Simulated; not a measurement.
# SrAlO: what a guessed cell relaxes into, part 3 of 3

Where does this trial cell of SrAlO go when cell and atoms are let free?

DFT PBE, scalar-relativistic, plane waves, PAW. The steps go on from the part before.

**6. Final relaxation**

The end of the coarse run is made exact in the group found at a tolerance of 0.06 Å and reduced to its primitive cell.

Contents of input.yaml:

```yaml
crystal:
  lattice:
    - [3.6024604327, 0.0, 0.0]
    - [-1.8012302163, 3.1198222508, 0.0]
    - [0.0, 0.0, 10.7480188968]
  atoms:
    - { symbol: Sr, position: [0.0, 0.0, 0.5] }
    - { symbol: Sr, position: [0.0, 0.0, 0.0] }
    - { symbol: Al, position: [0.6666666667, 0.3333333333, 0.75] }
    - { symbol: Al, position: [0.3333333333, 0.6666666667, 0.25] }
    - { symbol: O, position: [0.6666666667, 0.3333333333, 0.25] }
    - { symbol: O, position: [0.3333333333, 0.6666666667, 0.75] }
basis:
  ecutwfc: 420
kpoints:
  mp_grid: { grid: [12, 12, 4] }
hamiltonian:
  xc: pbe
scf:
  occupations: { method: gaussian, width: 0.1 }
output:
  forces: true
  stress: true
  eigenvalues: true
relax:
  adjacent_minimum: "off"
  f_tol: 0.01
  max_steps: 80
  cell: { stress_tol: 0.05 }
```

Command:

```bash
dft run input.yaml --threads 1 --pin off --max-ram 2560MiB --backend cpu --events-out ev --progress --plain --runs-dir out
```

What it wrote:

```text
Warning: RAYON_NUM_THREADS=1 ignored (pool sized by the plan → 1); use --threads N
Engine: dft, x86_64-unknown-linux-gnu
Pseudopotentials: kind: paw
Pseudopotential: Sr, paw, valence charge 10, recommended cutoff 420 eV (normal), Sr.paw
Pseudopotential: Al, paw, valence charge 3, recommended cutoff 420 eV (normal), Al.paw
Pseudopotential: O, paw, valence charge 6, recommended cutoff 420 eV (normal), O.paw
Functional definition: PBE
  parameter kappa = 0.804
  parameter beta = 0.06672455060314922
  exchange = pbe_x(kappa = kappa, mu = beta*pi^2/3)
  correlation = pbe_c(beta = beta)
Crystal: 6 atoms, lattice volume = 120.797 Å³
Basis set: ecut = 420 eV, 2303 PW (Γ), exchange–correlation on 50×50×144 points (8 copies of the dense FFT grid, shifted against one another)
Bands: 25, of which v1, the nominal top of the filled ones, is band 19 counted from 1 (18 counted from 0)
Symmetry: 24 space group operations
Space group: P63/mmc (ITA 194), of the structure as read, at distance tolerance 4.9e-5 Å
k-points: 57 of 576
Non-local potential: Sr, projectors of the file, l = 0: 3, l = 1: 2, l = 2: 2
Non-local potential: Al, projectors of the file, l = 0: 2, l = 1: 2, l = 2: 1
Non-local potential: O, projectors of the file, l = 0: 2, l = 1: 2, l = 2: 1
PAW form: soft (Blöchl's): semilocal exchange-correlation on the pseudo side does not see the compensation charge
PAW one-centre angular grid: Sr, 110 points (default); XC on 64 Gauss nodes
PAW one-centre angular grid: Al, 110 points (default); XC on 64 Gauss nodes
PAW one-centre angular grid: O, 110 points (default); XC on 64 Gauss nodes
Initial density: superposition of atomic densities (neutral atoms: chi_scale 0, normalization atom), corrected by the library's trained network
Initial wavefunctions: pseudopotential atomic-orbital guess
Functional: x = pbe(κ = 0.804, μ = 0.2195149727645171), c = pbe(β = 0.06672455060314922)
SCF iter   1: F=—  HF=-9298.774993 eV  |F-HF|=—  |Δ(HF+E_count)|=         —  Δρ=4.59e-3  dr2=3.34e-2  ethr=1.77e-3  ⟨swp⟩=8.6  Hψ=8899  notcnv=0
preconditioner: auto → Kerker (q_TF=auto, 2.250 Å⁻¹)  [metal: Δε(μ)=0.040 eV  Ē_g=12.619 eV  σ=0.100 eV  W_gap=0.22  n_scr=24 (ndim 8)  ℏωp=19.7 eV  f_vac=0.000  D(μ)=4.88/eV (n_scr^D=50)]
SCF iter   2: F=—  HF=-9298.774599 eV  |F-HF|=—  |Δ(HF+E_count)|=   3.94e-4  Δρ=1.79e-3  dr2=5.09e-3  ethr=8.80e-5  ⟨swp⟩=1.3  Hψ=1897  notcnv=0
SCF iter   3: F=—  HF=-9298.774846 eV  |F-HF|=—  |Δ(HF+E_count)|=   2.48e-4  Δρ=7.55e-4  dr2=1.24e-3  ethr=1.34e-5  ⟨swp⟩=2.3  Hψ=2442  notcnv=0
SCF iter   4: F=—  HF=-9298.774900 eV  |F-HF|=—  |Δ(HF+E_count)|=   5.39e-5  Δρ=2.15e-4  dr2=9.32e-5  ethr=3.26e-6  ⟨swp⟩=2.5  Hψ=2222  notcnv=0
SCF iter   5: F=—  HF=-9298.774826 eV  |F-HF|=—  |Δ(HF+E_count)|=   7.47e-5  Δρ=5.80e-5  dr2=3.79e-6  ethr=2.45e-7  ⟨swp⟩=2.5  Hψ=1991  notcnv=0
SCF iter   6: F=—  HF=-9298.774827 eV  |F-HF|=—  |Δ(HF+E_count)|=   9.63e-7  Δρ=1.18e-5  dr2=2.42e-7  ethr=9.96e-9  ⟨swp⟩=2.5  Hψ=2142  notcnv=0
SCF iter   7: F=-9298.774827 eV  HF=-9298.774827 eV  |F-HF|=1.22e-8  |Δ(HF+E_count)|=   2.06e-8  Δρ=3.27e-6  dr2=2.82e-8  ethr=2.63e-10  ⟨swp⟩=10.2  Hψ=7033  notcnv=0
SCF 1 converged in 7 iterations: F = -9298.774827 eV  dr2 = 2.82e-8
relax step   1: F+E_penalty+E_count = -9298.77482660 eV  Δ(F+E_penalty+E_count) = +0.000e0 eV  max|allowed force component| = 1.496e-16 eV/Å  Δτ_max = 0.0000 Å  P = -0.162 GPa  Ω = 120.797 Å³  (7 SCF iters, dr2 threshold 1.00e-7 eV, accepted)
Crystal: 6 atoms, lattice volume = 120.846 Å³
Basis set: ecut = 420 eV, 2305 PW (Γ), exchange–correlation on 50×50×144 points (8 copies of the dense FFT grid, shifted against one another)
Initial density: handed on by an earlier stage of this run
Initial wavefunctions: those handed on with the density
iter 1 solved again at ethr=6.84e-7 eV; its pass at ethr=3.10e-3 eV (dr2=2.60e-4 eV) is discarded
SCF iter   1: F=—  HF=-9298.775735 eV  |F-HF|=—  |Δ(HF+E_count)|=         —  Δρ=2.97e-4  dr2=2.46e-4  ethr=6.84e-7  ⟨swp⟩=3.0  Hψ=8114  notcnv=0
preconditioner: auto → Kerker (q_TF=auto, 2.250 Å⁻¹)  [metal: Δε(μ)=0.026 eV  Ē_g=12.607 eV  σ=0.100 eV  W_gap=0.14  n_scr=24 (ndim 8)  ℏωp=19.7 eV  f_vac=0.000  D(μ)=5.05/eV (n_scr^D=50)]
SCF iter   2: F=—  HF=-9298.775623 eV  |F-HF|=—  |Δ(HF+E_count)|=   1.13e-4  Δρ=1.51e-4  dr2=9.21e-5  ethr=6.47e-7  ⟨swp⟩=1.0  Hψ=1426  notcnv=0
SCF iter   3: F=—  HF=-9298.775600 eV  |F-HF|=—  |Δ(HF+E_count)|=   2.30e-5  Δρ=5.47e-5  dr2=6.01e-6  ethr=2.42e-7  ⟨swp⟩=1.9  Hψ=1554  notcnv=0
SCF iter   4: F=—  HF=-9298.775598 eV  |F-HF|=—  |Δ(HF+E_count)|=   1.72e-6  Δρ=1.32e-5  dr2=4.10e-7  ethr=1.58e-8  ⟨swp⟩=2.0  Hψ=1966  notcnv=0
iter 5 did not close the SCF: its close was put off for the readings that it lacked (scf_convergence_deferred on its scf_iter line)
SCF iter   5: F=-9298.775598 eV  HF=-9298.775598 eV  |F-HF|=7.95e-9  |Δ(HF+E_count)|=   1.71e-8  Δρ=4.06e-6  dr2=3.01e-8  ethr=1.08e-9  ⟨swp⟩=2.1  Hψ=1980  notcnv=0
SCF iter   6: F=-9298.775598 eV  HF=-9298.775598 eV  |F-HF|=1.56e-10  |Δ(HF+E_count)|=  1.46e-10  Δρ=8.95e-7  dr2=1.40e-9  ethr=7.93e-11  ⟨swp⟩=2.9  Hψ=5169  notcnv=0
SCF 2 converged in 6 iterations: F = -9298.775598 eV  dr2 = 1.40e-9
relax step   2: F+E_penalty+E_count = -9298.77559797 eV  Δ(F+E_penalty+E_count) = -7.714e-4 eV  max|allowed force component| = 2.197e-16 eV/Å  Δτ_max = 0.0000 Å  P = -0.158 GPa  Ω = 120.846 Å³  energy of the carried Pulay correction = -1.018e-4 eV  (6 SCF iters, dr2 threshold 2.84e-7 eV, accepted)
Crystal: 6 atoms, lattice volume = 120.286 Å³
Basis set: ecut = 420 eV, 2311 PW (Γ), exchange–correlation on 50×50×144 points (8 copies of the dense FFT grid, shifted against one another)
iter 1 solved again at ethr=2.21e-5 eV; its pass at ethr=3.10e-3 eV (dr2=8.41e-3 eV) is discarded
SCF iter   1: F=—  HF=-9298.779300 eV  |F-HF|=—  |Δ(HF+E_count)|=         —  Δρ=1.16e-3  dr2=8.18e-3  ethr=2.21e-5  ⟨swp⟩=1.2  Hψ=7958  notcnv=0
preconditioner: auto → Kerker (q_TF=auto, 2.252 Å⁻¹)  [metal: Δε(μ)=0.025 eV  Ē_g=12.606 eV  σ=0.100 eV  W_gap=0.14  n_scr=24 (ndim 8)  ℏωp=19.7 eV  f_vac=0.000  D(μ)=5.29/eV (n_scr^D=50)]
SCF iter   2: F=—  HF=-9298.778222 eV  |F-HF|=—  |Δ(HF+E_count)|=   1.08e-3  Δρ=7.20e-4  dr2=3.35e-3  ethr=2.15e-5  ⟨swp⟩=1.0  Hψ=1426  notcnv=0
SCF iter   3: F=—  HF=-9298.777387 eV  |F-HF|=—  |Δ(HF+E_count)|=   8.35e-4  Δρ=1.28e-4  dr2=4.66e-5  ethr=8.82e-6  ⟨swp⟩=2.0  Hψ=1588  notcnv=0
SCF iter   4: F=—  HF=-9298.777300 eV  |F-HF|=—  |Δ(HF+E_count)|=   8.64e-5  Δρ=5.34e-5  dr2=3.70e-6  ethr=1.23e-7  ⟨swp⟩=2.0  Hψ=1937  notcnv=0
SCF iter   5: F=—  HF=-9298.777300 eV  |F-HF|=—  |Δ(HF+E_count)|=   1.45e-7  Δρ=1.91e-5  dr2=4.09e-7  ethr=9.74e-9  ⟨swp⟩=2.2  Hψ=2014  notcnv=0
SCF iter   6: F=-9298.777300 eV  HF=-9298.777300 eV  |F-HF|=4.02e-9  |Δ(HF+E_count)|=   1.03e-8  Δρ=4.94e-6  dr2=3.45e-8  ethr=5.63e-10  ⟨swp⟩=7.3  Hψ=6981  notcnv=0
SCF 3 converged in 6 iterations: F = -9298.777300 eV  dr2 = 3.45e-8
relax step   3: F+E_penalty+E_count = -9298.77730042 eV  Δ(F+E_penalty+E_count) = -1.702e-3 eV  max|allowed force component| = 1.133e-16 eV/Å  Δτ_max = 0.0000 Å  P = +0.177 GPa  Ω = 120.286 Å³  energy of the carried Pulay correction = +4.809e-4 eV  (6 SCF iters, dr2 threshold 2.14e-7 eV, accepted)
Crystal: 6 atoms, lattice volume = 120.911 Å³
iter 1 solved again at ethr=4.27e-6 eV; its pass at ethr=3.10e-3 eV (dr2=1.62e-3 eV) is discarded
SCF iter   1: F=—  HF=-9298.776984 eV  |F-HF|=—  |Δ(HF+E_count)|=         —  Δρ=6.88e-4  dr2=1.56e-3  ethr=4.27e-6  ⟨swp⟩=2.7  Hψ=7429  notcnv=0
preconditioner: auto → Kerker (q_TF=auto, 2.250 Å⁻¹)  [metal: Δε(μ)=0.003 eV  Ē_g=12.616 eV  σ=0.100 eV  W_gap=0.02  n_scr=24 (ndim 8)  ℏωp=19.7 eV  f_vac=0.000  D(μ)=5.20/eV (n_scr^D=50)]
SCF iter   2: F=—  HF=-9298.776786 eV  |F-HF|=—  |Δ(HF+E_count)|=   1.99e-4  Δρ=2.69e-4  dr2=4.14e-4  ethr=4.10e-6  ⟨swp⟩=1.1  Hψ=1432  notcnv=0
SCF iter   3: F=—  HF=-9298.776692 eV  |F-HF|=—  |Δ(HF+E_count)|=   9.38e-5  Δρ=1.04e-4  dr2=4.97e-5  ethr=1.09e-6  ⟨swp⟩=1.7  Hψ=1507  notcnv=0
SCF iter   4: F=—  HF=-9298.776618 eV  |F-HF|=—  |Δ(HF+E_count)|=   7.37e-5  Δρ=4.09e-5  dr2=2.01e-6  ethr=1.31e-7  ⟨swp⟩=2.0  Hψ=1620  notcnv=0
SCF iter   5: F=—  HF=-9298.776618 eV  |F-HF|=—  |Δ(HF+E_count)|=   1.79e-9  Δρ=1.00e-5  dr2=1.06e-7  ethr=5.29e-9  ⟨swp⟩=2.1  Hψ=2151  notcnv=0
SCF iter   6: F=-9298.776618 eV  HF=-9298.776618 eV  |F-HF|=1.24e-10  |Δ(HF+E_count)|=   9.20e-9  Δρ=1.66e-6  dr2=3.54e-9  ethr=2.29e-10  ⟨swp⟩=7.0  Hψ=6460  notcnv=0
SCF 4 converged in 6 iterations: F = -9298.776618 eV  dr2 = 3.54e-9
relax step   4: F+E_penalty+E_count = -9298.77661793 eV  Δ(F+E_penalty+E_count) = +6.825e-4 eV  max|allowed force component| = 2.606e-16 eV/Å  Δτ_max = 0.0000 Å  P = -0.086 GPa  Ω = 120.911 Å³  energy of the carried Pulay correction = -3.343e-4 eV  (6 SCF iters, dr2 threshold 8.69e-8 eV, accepted)
Crystal: 6 atoms, lattice volume = 120.690 Å³
iter 1 solved again at ethr=4.60e-7 eV; its pass at ethr=3.10e-3 eV (dr2=1.75e-4 eV) is discarded
SCF iter   1: F=—  HF=-9298.777099 eV  |F-HF|=—  |Δ(HF+E_count)|=         —  Δρ=2.65e-4  dr2=1.42e-4  ethr=4.60e-7  ⟨swp⟩=3.2  Hψ=8410  notcnv=0
preconditioner: auto → Kerker (q_TF=auto, 2.250 Å⁻¹)  [metal: Δε(μ)=0.010 eV  Ē_g=12.612 eV  σ=0.100 eV  W_gap=0.05  n_scr=24 (ndim 8)  ℏωp=19.7 eV  f_vac=0.000  D(μ)=5.23/eV (n_scr^D=50)]
SCF iter   2: F=—  HF=-9298.777079 eV  |F-HF|=—  |Δ(HF+E_count)|=   1.94e-5  Δρ=9.54e-5  dr2=2.80e-5  ethr=3.73e-7  ⟨swp⟩=1.2  Hψ=1458  notcnv=0
SCF iter   3: F=—  HF=-9298.777002 eV  |F-HF|=—  |Δ(HF+E_count)|=   7.78e-5  Δρ=3.36e-5  dr2=3.72e-6  ethr=7.37e-8  ⟨swp⟩=1.5  Hψ=1491  notcnv=0
SCF iter   4: F=—  HF=-9298.777001 eV  |F-HF|=—  |Δ(HF+E_count)|=   7.76e-7  Δρ=1.28e-5  dr2=1.91e-7  ethr=9.80e-9  ⟨swp⟩=2.1  Hψ=1714  notcnv=0
iter 5 did not close the SCF: its close was put off for the readings that it lacked (scf_convergence_deferred on its scf_iter line)
SCF iter   5: F=-9298.777001 eV  HF=-9298.777001 eV  |F-HF|=2.07e-9  |Δ(HF+E_count)|=   2.41e-9  Δρ=2.53e-6  dr2=5.45e-9  ethr=5.02e-10  ⟨swp⟩=2.1  Hψ=2094  notcnv=0
SCF iter   6: F=-9298.777001 eV  HF=-9298.777001 eV  |F-HF|=6.37e-11  |Δ(HF+E_count)|=  4.93e-10  Δρ=3.88e-7  dr2=1.73e-10  ethr=1.44e-11  ⟨swp⟩=2.4  Hψ=4979  notcnv=0
SCF 5 converged in 6 iterations: F = -9298.777001 eV  dr2 = 1.73e-10
relax step   5: F+E_penalty+E_count = -9298.77700076 eV  Δ(F+E_penalty+E_count) = -3.828e-4 eV  max|allowed force component| = 1.488e-16 eV/Å  Δτ_max = 0.0000 Å  P = -0.001 GPa  Ω = 120.690 Å³  energy of the carried Pulay correction = -3.569e-5 eV  (6 SCF iters, dr2 threshold 3.36e-8 eV, accepted)
Basis set: ecut = 420 eV, 2311 PW (Γ), exchange–correlation on 48×48×150 points (8 copies of the dense FFT grid, shifted against one another)
Initial wavefunctions: pseudopotential atomic-orbital guess (no wavefunctions were taken with the density)
iter 1 solved again at ethr=3.80e-6 eV; its pass at ethr=3.10e-3 eV (dr2=1.44e-3 eV) is discarded
SCF iter   1: F=—  HF=-9298.777359 eV  |F-HF|=—  |Δ(HF+E_count)|=         —  Δρ=6.66e-5  dr2=4.30e-7  ethr=3.80e-6  ⟨swp⟩=2.9  Hψ=12084  notcnv=0
eigensolver tolerance schedule: the retry pair's looser diagonalisation over-reported the residual by 3350.66 of it (diagonalisation noise at an unbounded share of the residual, at the tolerance the schedule requests for it); recorded, not acted on — ethr = c·dr2/N_el stays at c = 1.0e-1
preconditioner: auto → Kerker (q_TF=auto, 2.250 Å⁻¹)  [metal: Δε(μ)=0.008 eV  Ē_g=12.614 eV  σ=0.100 eV  W_gap=0.05  n_scr=24 (ndim 8)  ℏωp=19.7 eV  f_vac=0.000  D(μ)=5.22/eV (n_scr^D=50)]
SCF iter   2: F=—  HF=-9298.777223 eV  |F-HF|=—  |Δ(HF+E_count)|=   1.36e-4  Δρ=3.42e-5  dr2=1.14e-7  ethr=1.13e-9  ⟨swp⟩=3.5  Hψ=3220  notcnv=0
SCF iter   3: F=—  HF=-9298.777230 eV  |F-HF|=—  |Δ(HF+E_count)|=   6.56e-6  Δρ=5.13e-6  dr2=1.12e-8  ethr=3.00e-10  ⟨swp⟩=2.0  Hψ=2407  notcnv=0
SCF iter   4: F=—  HF=-9298.777230 eV  |F-HF|=—  |Δ(HF+E_count)|=   7.77e-8  Δρ=1.09e-6  dr2=1.04e-9  ethr=2.95e-11  ⟨swp⟩=2.1  Hψ=1862  notcnv=0
iter 5 did not close the SCF: its close was put off for the readings that it lacked (scf_convergence_deferred on its scf_iter line)
SCF iter   5: F=-9298.777230 eV  HF=-9298.777230 eV  |F-HF|=1.09e-11  |Δ(HF+E_count)|=  1.22e-10  Δρ=1.55e-7  dr2=2.15e-11  ethr=2.73e-12  ⟨swp⟩=2.2  Hψ=2053  notcnv=0
SCF iter   6: F=-9298.777230 eV  HF=-9298.777230 eV  |F-HF|=5.46e-12  |Δ(HF+E_count)|=  1.46e-11  Δρ=3.12e-8  dr2=1.86e-12  ethr=1.00e-12  ⟨swp⟩=4.0  Hψ=5466  notcnv=0
SCF 6 converged in 6 iterations: F = -9298.777230 eV  dr2 = 1.86e-12
relax step   6: F+E_penalty+E_count = -9298.77723007 eV  Δ(F+E_penalty+E_count) = -2.293e-4 eV  max|allowed force component| = 1.750e-16 eV/Å  Δτ_max = 0.0000 Å  P = +0.001 GPa  Ω = 120.690 Å³  stress off target by 3.00e-2 GPa  SCF on the basis re-selected at this cell (its energy is not comparable with the rows above)  (6 SCF iters)
basis re-selected at this cell: Δ(F+E_penalty+E_count) = -2.293e-4 eV, ΔP = +0.002 GPa vs the last step (what re-selecting the basis moved, of the pressure what is left beyond the Pulay correction that the steps carried, after the strain that the cell walked since its last selection, with what the two solves' SCF thresholds leave and, on support functions, any second-order correction that the steps lacked; it is no measure of the basis error at this ecutwfc). The dense FFT grid was sized anew with the basis: this SCF ran on 24×24×75 points, the steps before it on 25×25×72, so part of this shift can come from that change (see relax.cell in the input reference). This SCF's stress stands 3.00e-2 GPa from its target on what of the cell is left free (relax.cell.stress_tol is 5.00e-2 GPa) and its largest allowed force component is 1.75e-16 eV/Å (relax.f_tol is 1.00e-2 eV/Å): within both
SCF converged after 6 iterations
Free energy (F): -9298.777230 eV
Harris-Foulkes:  -9298.777230 eV  (|F-HF|=5.46e-12)
Internal energy: -9298.751115 eV  (E = F + TS)
E sigma→0 (E₀):  -9298.764172 eV
Entropy (-TS):   -0.026115 eV (-4.353 meV/atom)
Fermi energy:    8.188700 eV
--- Per-component energies (eV) ---
  E_band       = -194.275502
  E_kinetic    = 883.572506
  E_local      = -2060.131971  (includes V_loc(G=0)·N_el)
  E_nonlocal   = 519.824052
  E_hartree    = 594.589606
  E_xc         = -572.952347
  E_vxc        = -569.479786  (∫ρ·V_xc dr)
  E_paw        = -6637.823442  (= ΣΔE_a)
  E_vpaw       = -157.244191  (= ΣTr[D̂ρ^β])
  E_aug_tail   = 0.004670  (compensation charges beyond the density's cutoff)
  E_ewald      = -2025.834189
  E_smearing   = -0.026115  (= −TS)
  E_closure    = 0.000000  (closes the sum)
  Σ components = -9298.777230   (vs F -9298.777230, Δ=0.00e0)
--- Forces (eV/Å), atoms counted from 1 ---
  atom   1  Sr    -0.00000000    -0.00000000    -0.00000000
  atom   2  Sr    -0.00000000     0.00000000     0.00000000
  atom   3  Al     0.00000000     0.00000000    -0.00000000
  atom   4  Al     0.00000000    -0.00000000     0.00000000
  atom   5  O      0.00000000     0.00000000    -0.00000000
  atom   6  O     -0.00000000    -0.00000000     0.00000000
  max |Σ_I F_I| component: 6.01e-17 eV/Å
--- Stress (GPa, compression-positive) ---
       -0.013272       0.000000      -0.000000
       -0.000000      -0.013272       0.000000
       -0.000000       0.000000       0.030050
  P = ⅓ Tr σ = 0.0012 GPa (0.012 kbar)
--- Band table (eV; the first three rows and the last of 57) ---
  k-point 0: bands = ["-27.4698", "-27.4694", "-11.3705", "-11.2832", "-9.6089", "-9.4862", "-9.1329", "-9.1329", "-9.1323", "-9.1323", "2.4400", "3.1816", "3.2080", "3.2080", "3.2207", "3.2207", "4.1015", "5.4460", "7.0206", "7.6950", "10.3077", "10.5749", "11.4330", "11.4330", "11.4827"]
  k-point 1: bands = ["-27.4698", "-27.4695", "-11.3584", "-11.2967", "-9.5902", "-9.5036", "-9.1328", "-9.1328", "-9.1323", "-9.1323", "2.5120", "3.0004", "3.2098", "3.2098", "3.2187", "3.2187", "4.3452", "5.2433", "7.1658", "7.6270", "10.3262", "10.5132", "11.4449", "11.4449", "11.4800"]
  k-point 2: bands = ["-27.4696", "-27.4696", "-11.3282", "-11.3282", "-9.5462", "-9.5462", "-9.1326", "-9.1326", "-9.1326", "-9.1326", "2.7155", "2.7155", "3.2143", "3.2143", "3.2143", "3.2143", "4.8054", "4.8054", "7.4302", "7.4302", "10.3985", "10.3985", "11.4671", "11.4671", "11.4671"]
  k-point 56: bands = ["-27.3669", "-27.3669", "-10.9622", "-10.9622", "-9.6996", "-9.6996", "-9.6773", "-9.6773", "-9.4418", "-9.4418", "1.1298", "1.1298", "1.7627", "1.7627", "3.8254", "3.8254", "7.9895", "7.9895", "8.5291", "8.5291", "10.0729", "10.0729", "10.4970", "10.4970", "11.0864"]
--- Relaxed structure (5 steps of the walk, 5 accepted, 1 SCFs on fresh bases) ---
  F+E_penalty+E_count = -9298.77723007 eV   max|allowed force component| = 1.750e-16 eV/Å   (the final SCF, on the basis selected at the relaxed cell)
  cell:  # Å, volume = 120.6897 Å³
    - [3.581555857889771, -2.8700072212518488e-11, 3.3351210714001914e-19]
    - [-1.7907779289200305, 3.1017183580198604, -1.667560535676923e-19]
    - [9.95040610950612e-19, 9.700928258258838e-33, 10.864163323722602]
  atoms:
    - { symbol: Sr, position: [6.018531076210112e-34, -1.989143536433019e-34, 0.5] }
    - { symbol: Sr, position: [1.1291904347322432e-33, 2.743646257330438e-34, 4.977480457043462e-37] }
    - { symbol: Al, position: [0.6666666666666665, 0.33333333333333326, 0.75] }
    - { symbol: Al, position: [0.33333333333333326, 0.6666666666666666, 0.25] }
    - { symbol: O, position: [0.6666666666666665, 0.33333333333333326, 0.25] }
    - { symbol: O, position: [0.33333333333333326, 0.6666666666666666, 0.75] }
```

Wall time 87 s (1 thread of Intel Xeon at 2.70GHz, shared host); peak memory 0.47 GiB.

Relaxation path:

| step | energy from step 1 (eV/cell) | largest force component (eV/Å) | pressure (GPa) | volume (Å³) |
| --- | --- | --- | --- | --- |
| 1 | 0.0000 | 0.0000 | -0.16 | 120.80 |
| 2 | -0.0008 | 0.0000 | -0.16 | 120.85 |
| 3 | -0.0025 | 0.0000 | 0.18 | 120.29 |
| 4 | -0.0018 | 0.0000 | -0.09 | 120.91 |
| 5 | -0.0022 | 0.0000 | 0.00 | 120.69 |
| 6 | -0.0024 | 0.0000 | 0.00 | 120.69 |

Step 1 is the start. Step 6 repeats the geometry before it on a plane-wave basis chosen anew for that cell, so its energy need not be comparable with the rows above.

|  | before | after | change |
| --- | --- | --- | --- |
| a (Å) | 3.602 | 3.582 | -0.6 % |
| b (Å) | 3.602 | 3.582 | -0.6 % |
| c (Å) | 10.748 | 10.864 | +1.1 % |
| volume (Å³/atom) | 20.13 | 20.11 | -0.1 % |
| shortest distance (Å) | 2.080 | 2.068 | -0.6 % |
| space group (0.01 Å) | P6_3/mmc | P6_3/mmc | same |

The run keeps the 24 symmetry operations of the start, so it could not have lowered the symmetry.

**7. Changing settings: mp_grid.grid [8, 8, 3], n_extra_bands 32**

Contents of input.yaml:

```yaml
crystal:
  lattice:
    - [3.5815558579, 0.0, 0.0]
    - [-1.7907779289, 3.101718358, 0.0]
    - [0.0, 0.0, 10.8641633237]
  atoms:
    - { symbol: Sr, position: [0.0, 0.0, 0.5] }
    - { symbol: Sr, position: [0.0, 0.0, 0.0] }
    - { symbol: Al, position: [0.6666666667, 0.3333333333, 0.75] }
    - { symbol: Al, position: [0.3333333333, 0.6666666667, 0.25] }
    - { symbol: O, position: [0.6666666667, 0.3333333333, 0.25] }
    - { symbol: O, position: [0.3333333333, 0.6666666667, 0.75] }
basis:
  ecutwfc: 420
kpoints:
  mp_grid: { grid: [8, 8, 3] }
hamiltonian:
  xc: pbe
scf:
  occupations: { method: gaussian, width: 0.1 }
  n_extra_bands: 32
output:
  forces: true
  eigenvalues: true
  stress: true
```

Command:

```bash
dft run input.yaml --threads 1 --pin off --max-ram 2560MiB --backend cpu --events-out ev --progress --plain --runs-dir out
```

What it wrote (excerpt; [...] marks lines left out):

```text
Warning: RAYON_NUM_THREADS=1 ignored (pool sized by the plan → 1); use --threads N
scf.n_extra_bands = 32 over 19 filled bands (N_el = 38.0): the run solves 51 bands
[...]
[... 4 set-up lines as earlier in the session ...]
[...]
  atom   3  Al    -0.00000000    -0.00000000     0.00000000
  atom   4  Al     0.00000000     0.00000000     0.00000000
  atom   5  O     -0.00000000    -0.00000000     0.00000000
  atom   6  O      0.00000000     0.00000000     0.00000000
[...]
--- Stress (GPa, compression-positive) ---
        0.037712      -0.000000       0.000000
       -0.000000       0.037712       0.000000
        0.000000       0.000000       0.118058
  P = ⅓ Tr σ = 0.0645 GPa (0.645 kbar)
--- Band table (eV; the first three rows and the last of 20) ---
[...]
```

Wall time 7.3 s (1 thread of Intel Xeon at 2.70GHz, shared host); peak memory 0.41 GiB.

| run | ending | energy change | pressure (GPa) | gap (eV) | force (eV/Å) | cycles | time |
| --- | --- | --- | --- | --- | --- | --- | --- |
| step 6 | converged | 0 | 0.0 | 0.00 | 0.00 | - | 87 s |
| variant | converged | +2.8 meV/atom | 0.1 | 0.00 | 0.00 | 7 | 7.3 s |

Changing the k-point mesh and band count moves the energy by +2.8 meV/atom. Sampling errors of the energy have no fixed sign. Of the settings changed, the mesh is the one that moves energies this far.

**8. Summary of results**

This closing draws on all 3 parts. Changes of volume or cell count from the first structure of part 1.

| quantity | value |
| --- | --- |
| symmetry at the end (tolerance 0.05 Å) | space group P6_3/mmc (No. 194) |
| conventional cell | a = 3.582 Å, b = 3.582 Å, c = 10.864 Å, α = 90.00°, β = 90.00°, γ = 120.00° |
| volume | 20.11 Å³/atom |
| energy over the elements (uncorrected; H, N, O, F and Cl as molecules) | -0.90 eV/atom |
| gap on the mesh | none (metal) |

The space group P6_3/mmc (No. 194) is kept, and the volume per atom grows by 7.1 % from the first guess. It lies below the elements, which doesn't yet make it stable: competing phases were not computed in this session. No finished test with a distortion of lower symmetry is shown, so the end may be a saddle point. Some metallic runs here have no spin polarisation while others do, so their energies compare only roughly. Other magnetic orders were not searched.
